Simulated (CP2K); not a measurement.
# AlSi2H5O (SMILES [SiH3][Al]1[O][SiH2]1) at AM1, part 2 of 2

CP2K 2026.2. The steps go on from the part before.

## (3) The triplet, same level

File run.inp:

```
&FORCE_EVAL
  METHOD QS
  &DFT
    MULTIPLICITY 3
    UKS T
    # Quickstep
    &QS
      METHOD AM1
      EPS_DEFAULT 1.0E-10
      &SE
        &COULOMB
          CUTOFF [angstrom] 50
          RC_RANGE [angstrom] 0
        &END COULOMB
        &EXCHANGE
          CUTOFF [angstrom] 50
          RC_RANGE [angstrom] 0
        &END EXCHANGE
      &END SE
    &END QS
    &POISSON
      PERIODIC NONE
      POISSON_SOLVER ANALYTIC
    &END POISSON
    &SCF
      SCF_GUESS ATOMIC
      EPS_SCF 1.0E-06
      MAX_SCF 50
      &OT
        MINIMIZER DIIS
        PRECONDITIONER FULL_SINGLE_INVERSE
      &END OT
      &OUTER_SCF
        EPS_SCF 1.0E-06
        MAX_SCF 5
      &END OUTER_SCF
    &END SCF
    # extra output
    &PRINT
      &MOMENTS
        PERIODIC F
        REFERENCE COM
        MAX_MOMENT 1
      &END MOMENTS
      &MO_CUBES
        NLUMO 5
        NHOMO -1
        WRITE_CUBE F
      &END MO_CUBES
      &HIRSHFELD OFF
      &END HIRSHFELD
    &END PRINT
  &END DFT
  # structure
  &SUBSYS
    # vacuum box
    &CELL
      ABC 15.2 18.2 17.2
      PERIODIC NONE
    &END CELL
    &COORD
      Si     7.132650    11.037700     6.919300
      Al     7.660650     9.171700     8.416800
      O      9.178250     8.355300     8.688300
      Si     8.264150     7.442900     9.774900
      H      6.021750    10.647300     6.009100
      H      6.685450    12.207000     7.724700
      H      8.312050    11.433400     6.103800
      H      8.188850     5.993000     9.441000
      H      8.714550     7.550600    11.190900
    &END COORD
  &END SUBSYS
&END FORCE_EVAL

&GLOBAL
  PROJECT_NAME run
  RUN_TYPE ENERGY
  PRINT_LEVEL MEDIUM
&END GLOBAL
```

On the command line:

```bash
$ OMP_NUM_THREADS=1 cp2k.psmp run.inp > run.out
```

Output:

```text
CP2K| version string:                                       CP2K version 2026.2
 CP2K| Input file name                                                   run.inp

 GLOBAL| Basis set file name                                           BASIS_SET
 GLOBAL| Potential file name                                           POTENTIAL
 GLOBAL| Coordinate file name                                      __STD_INPUT__
 GLOBAL| Method name                                                        CP2K
 GLOBAL| Project name                                                        run
 GLOBAL| Run type                                                         ENERGY
 GLOBAL| FFT library                                                       FFTW3
 GLOBAL| Diagonalization library                                       ScaLAPACK
 GLOBAL| Global print level                                               MEDIUM
 GLOBAL| Total number of message passing processes                             1
 GLOBAL| Number of threads for this process                                    1
 GLOBAL| CPU model name                                 Intel(R) Xeon(R) 6975P-C

 CELL| Volume [angstrom^3]:                                          4758.208000
 CELL| Vector a [angstrom]:      15.200     0.000     0.000   |a| =    15.200000
 CELL| Vector b [angstrom]:       0.000    18.200     0.000   |b| =    18.200000
 CELL| Vector c [angstrom]:       0.000     0.000    17.200   |c| =    17.200000
 CELL| Angle (b,c), alpha [degree]:                                    90.000000
 CELL| Angle (a,c), beta  [degree]:                                    90.000000
 CELL| Angle (a,b), gamma [degree]:                                    90.000000
 CELL| Numerically orthorhombic:                                             YES
 CELL| Periodicity                                                          NONE

 GENERATE|  Preliminary Number of Bonds generated:                             0
 GENERATE|  Achieved consistency in connectivity generation.

                                   2008 - 2015

 SEMIEMPIRICAL|                             Coulomb Integral cutoff/taper values
 SEMIEMPIRICAL| Cutoff [a.u.]                                             94.486
 SEMIEMPIRICAL| Taper  [a.u.]                                             94.486
 SEMIEMPIRICAL| Range  [a.u.]                                              0.000

 SEMIEMPIRICAL|                            Exchange Integral cutoff/taper values
 SEMIEMPIRICAL| Cutoff [a.u.]                                             94.486
 SEMIEMPIRICAL| Taper  [a.u.]                                             94.486
 SEMIEMPIRICAL| Range  [a.u.]                                              0.000

 ATOMIC KIND INFORMATION

  1. Atomic kind: Si                                    Number of atoms:       2

     Orbital Basis Set                                            Silicon_STO-6G

       Number of orbital shell sets:                                           2
       Number of orbital shells:                                               2
       Number of primitive Cartesian functions:                               12
       Number of Cartesian basis functions:                                    4
       Number of spherical basis functions:                                    4
       Norm type:                                                              2

     AE Potential information for                                        Silicon
       Gaussian exponent of the core charge distribution:               1.623245
       Electronic configuration (s p d ...):                       2   2   0   0

  2. Atomic kind: Al                                    Number of atoms:       1

     Orbital Basis Set                                          Aluminium_STO-6G

       Number of orbital shell sets:                                           2
       Number of orbital shells:                                               2
       Number of primitive Cartesian functions:                               12
       Number of Cartesian basis functions:                                    4
       Number of spherical basis functions:                                    4
       Norm type:                                                              2

     AE Potential information for                                      Aluminium
       Gaussian exponent of the core charge distribution:               1.436369
       Electronic configuration (s p d ...):                       2   1   0   0

  3. Atomic kind: O                                     Number of atoms:       1

     Orbital Basis Set                                             Oxygen_STO-6G

       Number of orbital shell sets:                                           2
       Number of orbital shells:                                               2
       Number of primitive Cartesian functions:                               12
       Number of Cartesian basis functions:                                    4
       Number of spherical basis functions:                                    4
       Norm type:                                                              2

     AE Potential information for                                         Oxygen
       Gaussian exponent of the core charge distribution:               3.753049
       Electronic configuration (s p d ...):                       2   4   0   0

  4. Atomic kind: H                                     Number of atoms:       5

     Orbital Basis Set                                           Hydrogen_STO-6G

       Number of orbital shell sets:                                           1
       Number of orbital shells:                                               1
       Number of primitive Cartesian functions:                                6
       Number of Cartesian basis functions:                                    1
       Number of spherical basis functions:                                    1
       Norm type:                                                              2

     AE Potential information for                                       Hydrogen
       Gaussian exponent of the core charge distribution:              12.500000
       Electronic configuration (s p d ...):                       1   0   0   0

 MOLECULE KIND INFORMATION

 All atoms are their own molecule, skipping detailed information

 TOTAL NUMBERS AND MAXIMUM NUMBERS

  Total number of            - Atomic kinds:                                   4
                             - Atoms:                                          9
                             - Shell sets:                                    13
                             - Shells:                                        13
                             - Primitive Cartesian functions:                 78
                             - Cartesian basis functions:                     21
                             - Spherical basis functions:                     21

  Maximum angular momentum of the orbital basis functions:                     1

 MODULE QUICKSTEP: ATOMIC COORDINATES IN ANGSTROM

   Atom Kind Element         X             Y             Z       Z(eff)     Mass
      1    1 Si   14      7.132650     11.037700      6.919300   4.0000  28.0855
      2    2 Al   13      7.660650      9.171700      8.416800   3.0000  26.9815
      3    3 O     8      9.178250      8.355300      8.688300   6.0000  15.9994
[... 5 lines of this table left out ...]
      9    4 H     1      8.714550      7.550600     11.190900   1.0000   1.0079

 SCF PARAMETERS         Density guess:                                    ATOMIC
                        --------------------------------------------------------
                        max_scf:                                              50
                        max_scf_history:                                       0
                        max_diis:                                              4
                        --------------------------------------------------------
                        eps_scf:                                        1.00E-06
                        eps_scf_history:                                0.00E+00
                        eps_diis:                                       0.00E+00
                        eps_eigval:                                     1.00E-05
                        --------------------------------------------------------
                        level_shift [a.u.]:                             0.000000
                        --------------------------------------------------------
                        Outer loop SCF in use
                        No variables optimised in outer loop
                        eps_scf                                         1.00E-06
                        max_scf                                                5
                        No outer loop optimization
                        step_size                                       5.00E-01

 PW_GRID| Information for grid number                                          1
 PW_GRID| Cutoff [a.u.]                                                      1.0
 PW_GRID| spherical cutoff:                                                   NO
 PW_GRID|   Bounds   1             -7       7                Points:          15
 PW_GRID|   Bounds   2             -7       7                Points:          15
 PW_GRID|   Bounds   3             -7       7                Points:          15
 PW_GRID| Volume element (a.u.^3)   9.514         Volume (a.u.^3)     32109.9796
 PW_GRID| Grid span                                                    FULLSPACE

 POISSON| Solver                                                        ANALYTIC
 POISSON| Periodicity                                                       NONE

 Extrapolation method: initial_guess

 Spin 1

 Number of electrons:                                                         12
 Number of occupied orbitals:                                                 12
 Number of molecular orbitals:                                                12

 Spin 2

 Number of electrons:                                                         10
 Number of occupied orbitals:                                                 10
 Number of molecular orbitals:                                                10

 Number of orbital functions:                                                 21
 Number of independent orbital functions:                                     21

 SCF WAVEFUNCTION OPTIMIZATION

  ----------------------------------- OT ---------------------------------------
  Minimizer      : DIIS                : direct inversion
                                         in the iterative subspace
                                         using   7 DIIS vectors
                                         safer DIIS on
  Preconditioner : FULL_SINGLE_INVERSE : inversion of
                                         H + eS - 2*(Sc)(c^T*H*c+const)(Sc)^T
  Precond_solver : DEFAULT
  stepsize       :    0.08000000                  energy_gap     :    0.08000000
  eps_taylor     :   0.10000E-15                  max_taylor     :             4
  ----------------------------------- OT ---------------------------------------

  Step     Update method      Time    Convergence         Total energy    Change
  ------------------------------------------------------------------------------
     1 OT DIIS     0.80E-01    0.0     0.15319780       -19.7592103450 -1.98E+01
     2 OT DIIS     0.80E-01    0.0     0.09342826       -20.3778812514 -6.19E-01
     3 OT DIIS     0.80E-01    0.0     0.08279059       -20.6949138338 -3.17E-01
[... 46 lines of this table left out ...]
    50 OT DIIS     0.80E-01    0.0     0.00422606       -22.1660115824 -7.18E-04

  Leaving inner SCF loop after reaching    50 steps.

  Core-core repulsion energy [eV]:                            966.34730914658735
  Core Hamiltonian energy [eV]:                              -927.95178205231741
  Two-electron integral energy [eV]:                        -1283.12675366164058
  Electronic energy [eV]:                                   -1569.51515888313770

  Total energy [eV]:                                         -603.16784973655047

  Atomic reference energy [eV]:                               604.23294052522954
  Heat of formation [kcal/mol]:                                24.56157902365901

  outer SCF iter =    1 RMS gradient =   0.42E-02 energy =        -22.1660115824

  ----------------------------------- OT ---------------------------------------
  Minimizer      : DIIS                : direct inversion
                                         in the iterative subspace
                                         using   7 DIIS vectors
                                         safer DIIS on
  Preconditioner : FULL_SINGLE_INVERSE : inversion of
                                         H + eS - 2*(Sc)(c^T*H*c+const)(Sc)^T
  Precond_solver : DEFAULT
  stepsize       :    0.08000000                  energy_gap     :    0.08000000
  eps_taylor     :   0.10000E-15                  max_taylor     :             4
  ----------------------------------- OT ---------------------------------------

  Step     Update method      Time    Convergence         Total energy    Change
  ------------------------------------------------------------------------------
     1 OT DIIS     0.80E-01    0.0     0.00428553       -22.1677419044 -1.73E-03
     2 OT DIIS     0.80E-01    0.0     0.00409684       -22.1684044149 -6.63E-04
     3 OT DIIS     0.80E-01    0.0     0.00367957       -22.1711423669 -2.74E-03
[... 39 lines of this table left out ...]
    43 OT DIIS     0.80E-01    0.0     0.00000090       -22.2011214460 -8.14E-10

  *** SCF run converged in    43 steps ***

  Core-core repulsion energy [eV]:                            966.34730914658735
  Core Hamiltonian energy [eV]:                              -936.89158811779964
  Two-electron integral energy [eV]:                        -1267.15791748260335
  Electronic energy [eV]:                                   -1570.47054685910120

  Total energy [eV]:                                         -604.12323771251397

  Atomic reference energy [eV]:                               604.23294052522954
  Heat of formation [kcal/mol]:                                 2.52980716035619

  outer SCF iter =    2 RMS gradient =   0.90E-06 energy =        -22.2011214460
  outer SCF loop converged in   2 iterations or   93 steps

 POPULATION ANALYSIS

 # Atom  Element  Kind  Atomic population (alpha,beta)   Net charge  Spin moment
      1     Si       1           1.961959     1.628626     0.409415     0.333334
      4     Si       1           2.179410     1.148856     0.671733     1.030554
      2     Al       2           1.739053     1.113472     0.147476     0.625581
[... 5 lines of this table left out ...]
      9     H        4           0.562600     0.619044    -0.181644    -0.056444
 # Total charge and spin        12.000000    10.000000     0.000000

 SE_DIPOLE| Dipole type                                             non-periodic
 SE_DIPOLE| Moment [a.u.]           0.23172735      -0.02097816      -0.05075235
 SE_DIPOLE| Moment [Debye]          0.58899211      -0.05332115      -0.12899960
 SE_DIPOLE| Derivative [a.u.]       0.00000000       0.00000000       0.00000000

 *** WARNING in qs_scf_post_se.F:140 :: Printing of MO cube files not ***
 *** implemented for Semi-Empirical method.                           ***

 ENERGY| Total FORCE_EVAL ( QS ) energy [hartree]            -22.201121445977357

 MEMORY| Estimated peak process memory [MiB]                                 188

 -------------------------------------------------------------------------------
 ----                             MULTIGRID INFO                            ----
 -------------------------------------------------------------------------------
 total grid count     :          1806              cutoff [a.u.]            1.00

 -------------------------------------------------------------------------------
 -                                                                             -
 -                                T I M I N G                                  -
 -                                                                             -
 -------------------------------------------------------------------------------
 SUBROUTINE                       CALLS  ASD         SELF TIME        TOTAL TIME
                                MAXIMUM       AVERAGE  MAXIMUM  AVERAGE  MAXIMUM
 CP2K                                 1  1.0    0.003    0.003    0.921    0.921
 qs_energies                          1  2.0    0.000    0.000    0.914    0.914
 scf_env_do_scf                       1  3.0    0.000    0.000    0.911    0.911
 scf_env_do_scf_inner_loop           93  4.0    0.004    0.004    0.897    0.897
 qs_scf_new_mos                      93  5.0    0.000    0.000    0.824    0.824
 qs_scf_loop_do_ot                   93  6.0    0.000    0.000    0.823    0.823
 ot_scf_mini                         93  7.0    0.001    0.001    0.788    0.788
 dbcsr_multiply_generic            3988 10.2    0.043    0.043    0.702    0.702
 ot_mini                             93  8.0    0.000    0.000    0.527    0.527
 qs_ot_get_derivative               186  9.0    0.000    0.000    0.447    0.447
 make_m2s                          7976 11.2    0.022    0.022    0.359    0.359
 qs_ot_get_derivative_diag          159 10.0    0.001    0.001    0.291    0.291
 make_images                       7976 12.2    0.052    0.052    0.221    0.221
 qs_ot_get_p                        190  8.0    0.000    0.000    0.194    0.194
 multiply_cannon                   3988 11.2    0.077    0.077    0.149    0.149
 -------------------------------------------------------------------------------

 -------------------------------------------------------------------------------
```

Run time: 1.8 s. Hardware: 1 thread of Intel Xeon 6975P-C (Granite Rapids), shared host; peak memory 0.19 GiB.

## (4) Results

The summary covers parts 1 to 2.

At AM1:

| quantity | value |
| --- | --- |
| singlet: total energy | -22.21645 Eh |
| singlet: dipole moment | 1.33 D |
| singlet: heat of formation | -7.1 kcal/mol |
| triplet: total energy | -22.20112 Eh |
| triplet: dipole moment | 0.61 D |
| triplet: heat of formation | 2.5 kcal/mol |
| vertical energy of the triplet above the singlet | 0.417 eV |

What this shows: At this shape the triplet lies 0.42 eV (9.6 kcal/mol) above the singlet.
